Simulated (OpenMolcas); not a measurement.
# [VI4]− (SMILES [I][V-]([I])([I])[I]): a chain of runs, part 2 of 2

OpenMolcas 26.06.

## 5. The excited states at CASPT2(2,5)/ANO-RCC-VDZ (DKH2, RICD fitting, casscf thresholds set, ipea shift 0.25 Eh, pt2 variant XMS, real shift 0.2 Eh) (run 11)

Contents of step11.inp:

```
>>> EXPORT MOLCAS_PRINT=2

&GATEWAY
  Coord
  5
  angstrom
  V        0.000150       0.000180      -0.000090
  I        0.010280      -0.016170       2.589810
  I        2.438200       0.010320      -0.872760
  I       -1.228410       2.117390      -0.845220
  I       -1.220210      -2.111720      -0.871740
  Basis
  ANO-RCC-VDZ
  Group
  NoSym
  RICD

&SEWARD

&RASSCF
  FileOrb
  $CurrDir/step2.RasOrb
  Spin
  3
  Nactel
  2 0 0
  Inactive
  117
  Ras2
  5
  CIRoot
  10 10 1
  Thrs
  1e-10 0.0001 1e-05
  OrbListing
  NoCore

&CASPT2
  XMultistate
  all
  IPEA
  0.25
  Shift
  0.2
```

Command:

```bash
$ export MOLCAS_MEM=1860
$ pymolcas step11.inp > step11.log
```

Standard output:

```text
--- Start Module: gateway ---

                                              &GATEWAY

                       available to each process: 1.9 GB of memory, 1 thread

++    Symmetry information:
      ---------------------

                    Character Table for C1

                             E
                    a        1  x, y, xy, Rz, z, xz, Ry, yz, Rx, I
--

++    Basis set information:
      ----------------------

      Basis set label: V.ANO-RCC...5S4P2D.

      Electronic valence basis set:
      ------------------
      Associated Effective Charge  23.000000 au
      Associated Actual Charge     23.000000 au
      Nuclear Model: Point charge

      Shell  nPrim  nBasis  Cartesian Spherical Contaminant
         s      21       5        X
         p      15       4        X
         d      10       2                 X

      Basis set label: I.ANO-RCC...6S5P2D.

      Electronic valence basis set:
      ------------------
      Associated Effective Charge  53.000000 au
      Associated Actual Charge     53.000000 au
      Nuclear Model: Point charge

      Shell  nPrim  nBasis  Cartesian Spherical Contaminant
         s      22       6        X
         p      19       5        X
         d      13       2                 X
--

++    Molecular structure info:
      -------------------------

                    ************************************************
                    **** Cartesian Coordinates / bohr, angstrom ****
                    ************************************************

     Center  Label                x              y              z                     x              y              z
        1      V1               0.000283       0.000340      -0.000170              0.000150       0.000180      -0.000090
        2      I2               0.019426      -0.030557       4.894032              0.010280      -0.016170       2.589810
        3      I3               4.607530       0.019502      -1.649277              2.438200       0.010320      -0.872760
        4      I4              -2.321358       4.001287      -1.597234             -1.228410       2.117390      -0.845220
        5      I5              -2.305863      -3.990572      -1.647350             -1.220210      -2.111720      -0.871740

                    ***************************************
                    *    InterNuclear Distances / bohr    *
                    ***************************************

               1 V1            2 I2            3 I3            4 I4            5 I5
    1 V1       0.000000
    2 I2       4.894337        0.000000
    3 I3       4.893531        7.991752        0.000000
    4 I4       4.893691        7.991969        7.991672        0.000000
    5 I5       4.894782        7.992394        7.992228        7.992032        0.000000

                    *******************************************
                    *    InterNuclear Distances / angstrom    *
                    *******************************************

               1 V1            2 I2            3 I3            4 I4            5 I5
    1 V1       0.000000
    2 I2       2.589971        0.000000
    3 I3       2.589545        4.229053        0.000000
    4 I4       2.589630        4.229168        4.229011        0.000000
    5 I5       2.590207        4.229393        4.229305        4.229201        0.000000
--

            Nuclear Potential Energy           3105.16148724 au

--- Stop Module: gateway /rc=_RC_ALL_IS_WELL_ ---
--- Module gateway spent 6 seconds ---

--- Start Module: seward ---

                                              &SEWARD

                       available to each process: 1.9 GB of memory, 1 thread

               SEWARD will generate:
                  Multipole Moment integrals up to order  2
                  Kinetic Energy integrals
                  Nuclear Attraction integrals (point charge)
                  One-Electron Hamiltonian integrals
                  Velocity integrals
                  Relativistic Douglas-Kroll-Hess integrals:
                    - Parametrization         : EXP
                    - DKH order of Hamiltonian: 2
                    - DKH order of Properties : 0
                         - multipole moment operators
                         - electric potential operators
                         - contact operators
                  Orbital angular momentum around ( -0.0000  -0.0000   0.0000 )
                  Velocity quadrupole around ( -0.0000  -0.0000   0.0000 )
                  Atomic mean-field integrals
                  RI decomposed two-electron repulsion integrals stored Cholesky style
                   - acCD auxiliary basis
                   - CD Threshold:   1.00E-04

                   Integrals are discarded if absolute value <: 1.00E-14
                   Integral cutoff threshold is set to       <: 1.00E-16

            Nuclear Potential Energy           3105.16148724 au

      Basis set specifications :
      Symmetry species         a
      Basis functions          151

--- Stop Module: seward /rc=_RC_ALL_IS_WELL_ ---
--- Module seward spent 12 seconds ---

--- Start Module: rasscf ---

                                              &RASSCF

                       available to each process: 1.9 GB of memory, 1 thread

      Header of the ONEINT file:
      --------------------------

      OrdInt status: non-squared

[... 50 lines left out ...]
      weights                                0.100 0.100 0.100 0.100 0.100 0.100 0.100 0.100 0.100 0.100
[... 46 lines left out ...]
      Note: transformation to natural orbitals
[... 4 lines left out ...]
      conf/sym  11111     Coeff  Weight
[... 8 lines left out ...]
      conf/sym  11111     Coeff  Weight
[... 8 lines left out ...]
      conf/sym  11111     Coeff  Weight
[... 8 lines left out ...]
      conf/sym  11111     Coeff  Weight
[... 8 lines left out ...]
      conf/sym  11111     Coeff  Weight
[... 8 lines left out ...]
      conf/sym  11111     Coeff  Weight
[... 8 lines left out ...]
      conf/sym  11111     Coeff  Weight
[... 8 lines left out ...]
      conf/sym  11111     Coeff  Weight
[... 8 lines left out ...]
      conf/sym  11111     Coeff  Weight
[... 8 lines left out ...]
      conf/sym  11111     Coeff  Weight
[... 12 lines left out ...]
      Natural orbitals and occupation numbers for root  3
[... 8 lines left out ...]
      Natural orbitals and occupation numbers for root  6
[... 8 lines left out ...]
      Natural orbitals and occupation numbers for root  9
[... 9 lines left out ...]
++    Final optimization conditions:
[... 16 lines left out ...]
::    RASSCF root number  1 Total energy: -29391.88781069
[... 2 lines left out ...]
::    RASSCF root number  4 Total energy: -29391.86566998
[... 2 lines left out ...]
::    RASSCF root number  7 Total energy: -29391.84932160
[... 2 lines left out ...]
::    RASSCF root number 10 Total energy: -29391.80107872
[... 369 lines left out ...]
      Von Neumann Entropy (Root   9) =  1.84311
[... 232 lines left out ...]
      Dipole Moment (debye):
[... 173 lines left out ...]
      Natural orbitals for root   3 are written to the RASORB.3 file
[... 2 lines left out ...]
      Natural orbitals for root   6 are written to the RASORB.6 file
[... 2 lines left out ...]
      Natural orbitals for root   9 are written to the RASORB.9 file
[... 2 lines left out ...]
      Spin density orbitals for root   2 are written to the SPDORB.2 file
[... 2 lines left out ...]
      Spin density orbitals for root   5 are written to the SPDORB.5 file
[... 2 lines left out ...]
      Spin density orbitals for root   8 are written to the SPDORB.8 file
[... 57 lines left out ...]
      Imaginary shift                            0.00
[... 77 lines left out ...]
      Reference energy:      -29391.8878106944
[... 26 lines left out ...]
 Compute H0 matrices for state    2
[... 31 lines left out ...]
      Total energy:          -29392.2369019178
[... 48 lines left out ...]
  FINAL CASPT2 RESULT:
[... 7 lines left out ...]
      Reference weight:           0.86830
[... 48 lines left out ...]
      Reference energy:      -29391.8656699831
[... 26 lines left out ...]
 Compute H0 matrices for state    5
[... 31 lines left out ...]
      Total energy:          -29392.2106659737
[... 48 lines left out ...]
  FINAL CASPT2 RESULT:
[... 7 lines left out ...]
      Reference weight:           0.87418
[... 48 lines left out ...]
      Reference energy:      -29391.8493216028
[... 26 lines left out ...]
 Compute H0 matrices for state    8
[... 31 lines left out ...]
      Total energy:          -29392.1749484699
[... 48 lines left out ...]
  FINAL CASPT2 RESULT:
[... 7 lines left out ...]
      Reference weight:           0.86793
[... 48 lines left out ...]
      Reference energy:      -29391.8010787171
[... 59 lines left out ...]
::    XMS-CASPT2 Root  1     Total energy: -29392.26633657
[... 2 lines left out ...]
::    XMS-CASPT2 Root  4     Total energy: -29392.23425353
[... 2 lines left out ...]
::    XMS-CASPT2 Root  7     Total energy: -29392.21343410
[... 2 lines left out ...]
::    XMS-CASPT2 Root 10     Total energy: -29392.17467428
[... 22 lines left out ...]
++ Mixed CI coefficients:
  The CI coefficients for the MIXED state nr.   1
--------------------------------------------------------------------------------
 CI COEFFICIENTS LARGER THAN  5.00E-02
  Occupation of active orbitals, and spin coupling
  of open shells. (u,d: Spin up or down).
  SGUGA info is (Midvert:IsyUp:UpperWalk/LowerWalk)
        Conf  SGUGA info        Occupation    Coefficient         Weight
           1  ( 1:1:   1/   1)   uu000          -0.138519       0.019188
           2  ( 2:1:   1/   1)   u0u00           0.411581       0.169399
           3  ( 2:1:   2/   1)   u00u0           0.378775       0.143470
[... 6 lines of this table left out ...]
          10  ( 3:1:   3/   1)   000uu           0.279357       0.078041

  The CI coefficients for the MIXED state nr.   2
--------------------------------------------------------------------------------
 CI COEFFICIENTS LARGER THAN  5.00E-02
  Occupation of active orbitals, and spin coupling
  of open shells. (u,d: Spin up or down).
  SGUGA info is (Midvert:IsyUp:UpperWalk/LowerWalk)
        Conf  SGUGA info        Occupation    Coefficient         Weight
           1  ( 1:1:   1/   1)   uu000           0.205246       0.042126
           2  ( 2:1:   1/   1)   u0u00          -0.248515       0.061760
           3  ( 2:1:   2/   1)   u00u0          -0.590789       0.349031
[... 4 lines of this table left out ...]
          10  ( 3:1:   3/   1)   000uu           0.286135       0.081873

  The CI coefficients for the MIXED state nr.   3
--------------------------------------------------------------------------------
 CI COEFFICIENTS LARGER THAN  5.00E-02
  Occupation of active orbitals, and spin coupling
  of open shells. (u,d: Spin up or down).
  SGUGA info is (Midvert:IsyUp:UpperWalk/LowerWalk)
        Conf  SGUGA info        Occupation    Coefficient         Weight
           1  ( 1:1:   1/   1)   uu000           0.250326       0.062663
           2  ( 2:1:   1/   1)   u0u00          -0.240064       0.057631
           3  ( 2:1:   2/   1)   u00u0           0.164034       0.026907
[... 4 lines of this table left out ...]
          10  ( 3:1:   3/   1)   000uu           0.505276       0.255304

  The CI coefficients for the MIXED state nr.   4
--------------------------------------------------------------------------------
 CI COEFFICIENTS LARGER THAN  5.00E-02
  Occupation of active orbitals, and spin coupling
  of open shells. (u,d: Spin up or down).
  SGUGA info is (Midvert:IsyUp:UpperWalk/LowerWalk)
        Conf  SGUGA info        Occupation    Coefficient         Weight
           1  ( 1:1:   1/   1)   uu000           0.618944       0.383092
           3  ( 2:1:   2/   1)   u00u0           0.266613       0.071083
           4  ( 2:1:   3/   1)   u000u           0.082803       0.006856
[... 5 lines of this table left out ...]
          10  ( 3:1:   3/   1)   000uu          -0.171208       0.029312

  The CI coefficients for the MIXED state nr.   5
--------------------------------------------------------------------------------
 CI COEFFICIENTS LARGER THAN  5.00E-02
  Occupation of active orbitals, and spin coupling
  of open shells. (u,d: Spin up or down).
  SGUGA info is (Midvert:IsyUp:UpperWalk/LowerWalk)
        Conf  SGUGA info        Occupation    Coefficient         Weight
           1  ( 1:1:   1/   1)   uu000           0.232780       0.054187
           2  ( 2:1:   1/   1)   u0u00           0.682302       0.465536
           3  ( 2:1:   2/   1)   u00u0          -0.253357       0.064190
[... 6 lines of this table left out ...]
          10  ( 3:1:   3/   1)   000uu          -0.071214       0.005071

  The CI coefficients for the MIXED state nr.   6
--------------------------------------------------------------------------------
 CI COEFFICIENTS LARGER THAN  5.00E-02
  Occupation of active orbitals, and spin coupling
  of open shells. (u,d: Spin up or down).
  SGUGA info is (Midvert:IsyUp:UpperWalk/LowerWalk)
        Conf  SGUGA info        Occupation    Coefficient         Weight
           1  ( 1:1:   1/   1)   uu000          -0.066339       0.004401
           2  ( 2:1:   1/   1)   u0u00           0.066276       0.004393
           3  ( 2:1:   2/   1)   u00u0          -0.147110       0.021641
[... 4 lines of this table left out ...]
          10  ( 3:1:   3/   1)   000uu          -0.643667       0.414308

  The CI coefficients for the MIXED state nr.   7
--------------------------------------------------------------------------------
 CI COEFFICIENTS LARGER THAN  5.00E-02
  Occupation of active orbitals, and spin coupling
  of open shells. (u,d: Spin up or down).
  SGUGA info is (Midvert:IsyUp:UpperWalk/LowerWalk)
        Conf  SGUGA info        Occupation    Coefficient         Weight
           1  ( 1:1:   1/   1)   uu000           0.563227       0.317225
           2  ( 2:1:   1/   1)   u0u00          -0.127473       0.016249
           3  ( 2:1:   2/   1)   u00u0           0.276499       0.076452
[... 6 lines of this table left out ...]
          10  ( 3:1:   3/   1)   000uu          -0.220739       0.048726

  The CI coefficients for the MIXED state nr.   8
--------------------------------------------------------------------------------
 CI COEFFICIENTS LARGER THAN  5.00E-02
  Occupation of active orbitals, and spin coupling
  of open shells. (u,d: Spin up or down).
  SGUGA info is (Midvert:IsyUp:UpperWalk/LowerWalk)
        Conf  SGUGA info        Occupation    Coefficient         Weight
           1  ( 1:1:   1/   1)   uu000          -0.265968       0.070739
           3  ( 2:1:   2/   1)   u00u0           0.440620       0.194146
           4  ( 2:1:   3/   1)   u000u          -0.095228       0.009068
[... 4 lines of this table left out ...]
           9  ( 3:1:   2/   1)   00u0u           0.267400       0.071503

  The CI coefficients for the MIXED state nr.   9
--------------------------------------------------------------------------------
 CI COEFFICIENTS LARGER THAN  5.00E-02
  Occupation of active orbitals, and spin coupling
  of open shells. (u,d: Spin up or down).
  SGUGA info is (Midvert:IsyUp:UpperWalk/LowerWalk)
        Conf  SGUGA info        Occupation    Coefficient         Weight
           1  ( 1:1:   1/   1)   uu000          -0.167035       0.027901
           2  ( 2:1:   1/   1)   u0u00          -0.319603       0.102146
           3  ( 2:1:   2/   1)   u00u0           0.208888       0.043634
[... 6 lines of this table left out ...]
          10  ( 3:1:   3/   1)   000uu          -0.244229       0.059648

  The CI coefficients for the MIXED state nr.  10
--------------------------------------------------------------------------------
 CI COEFFICIENTS LARGER THAN  5.00E-02
  Occupation of active orbitals, and spin coupling
  of open shells. (u,d: Spin up or down).
  SGUGA info is (Midvert:IsyUp:UpperWalk/LowerWalk)
        Conf  SGUGA info        Occupation    Coefficient         Weight
           1  ( 1:1:   1/   1)   uu000           0.135939       0.018479
           2  ( 2:1:   1/   1)   u0u00           0.349141       0.121900
           3  ( 2:1:   2/   1)   u00u0           0.097193       0.009446
[... 6 lines of this table left out ...]
          10  ( 3:1:   3/   1)   000uu           0.165155       0.027276

--

--- Stop Module: caspt2 /rc=_RC_ALL_IS_WELL_ ---
--- Module caspt2 spent 1 minute 4 seconds ---

.##################.
.# Happy landing! #.
.##################.

    Timing: Wall=114.57 User=105.72 System=5.61
```

It took 1.9 min on 1 thread of Arm Neoverse V1, shared host; peak memory 0.33 GiB.

The roots found:

```csv
excited state,energy (eV)
1,0.870
2,0.871
3,0.873
4,1.438
5,1.439
6,1.440
7,2.492
8,2.494
9,2.494
```

## 6. The series

```csv
run,level,integral approximation,task,partner,energy (Eh),wall time
1,ROHF/ANO-RCC-MB (DKH2),none,energy,base,-29391.813189,1.8 min
2,"CASSCF(2,5)/ANO-RCC-VDZ (DKH2, RICD fitting, 10 states averaged)",RICD,excited,base,-29391.887811,2.7 min
3,"CASSCF(2,5)/ANO-RCC-VDZ (DKH2, RICD fitting, multiplet size 3, 10 states averaged, second multiplicity 1, second roots 5)",RICD,magnetism,base,-29391.887811,82 s
4,"CASPT2(2,5)/ANO-RCC-VDZ (DKH2, RICD fitting, ipea shift 0.25 Eh, multiplet size 3, pt2 variant MS, 10 states averaged)",RICD,magnetism,base,-29392.252353,3.9 min
5,"SC-NEVPT2(2,5)/ANO-RCC-VDZ (DKH2, RICD fitting, pt2 variant QD-SC-NEVPT2, 10 states averaged)",RICD,excited,base,-29392.232067,2.2 min
6,"MC-PDFT[ftLSDA](2,5)/ANO-RCC-VDZ (DKH2, RICD fitting, 10 states averaged)",RICD,excited,base,-29384.188206,64 s
7,"CASPT2(2,5)/ANO-RCC-VDZ (DKH2, RICD fitting, ipea shift 0.25 Eh, pt2 variant SS)",RICD,energy,other spin,-29392.204019,87 s
8,"SC-NEVPT2(2,5)/ANO-RCC-VDZ (DKH2, RICD fitting, pt2 variant SC-NEVPT2)",RICD,energy,other spin,-29392.179838,86 s
9,"CASPT2(2,5)/ANO-RCC-VDZ (DKH2, RICD fitting, ipea shift 0.25 Eh, pt2 variant SS)",RICD,energy,base,-29392.245021,63 s
10,"SC-NEVPT2(2,5)/ANO-RCC-VDZ (DKH2, RICD fitting, pt2 variant SC-NEVPT2)",RICD,energy,base,-29392.224169,61 s
11,"CASPT2(2,5)/ANO-RCC-VDZ (DKH2, RICD fitting, casscf thresholds set, ipea shift 0.25 Eh, pt2 variant XMS, real shift 0.2 Eh)",RICD,excited,base,-29392.266337,1.9 min
```

## 7. Summary of results

This closing draws on all 2 parts.

| quantity | value |
| --- | --- |
| run 11, CASPT2(2,5)/ANO-RCC-VDZ: energy of the lowest of 10 roots | -29392.26634 Eh |
| run 11, CASPT2(2,5)/ANO-RCC-VDZ: lowest excitation energy within this active space | 0.87 eV |
| vertical energy of the singlet above the triplet, CASPT2(2,5)/ANO-RCC-VDZ | 1.116 eV |
| vertical energy of the singlet above the triplet, SC-NEVPT2(2,5)/ANO-RCC-VDZ | 1.206 eV |

**Reading.** At CASPT2(2,5)/ANO-RCC-VDZ: at this shape the singlet lies 1.12 eV (108 kJ/mol) above the triplet. At SC-NEVPT2(2,5)/ANO-RCC-VDZ: at this shape the singlet lies 1.21 eV (28 kcal/mol) above the triplet. In run 1 the basis is minimal, so the values are rough. All runs together took 20 min, the longest 3.9 min.
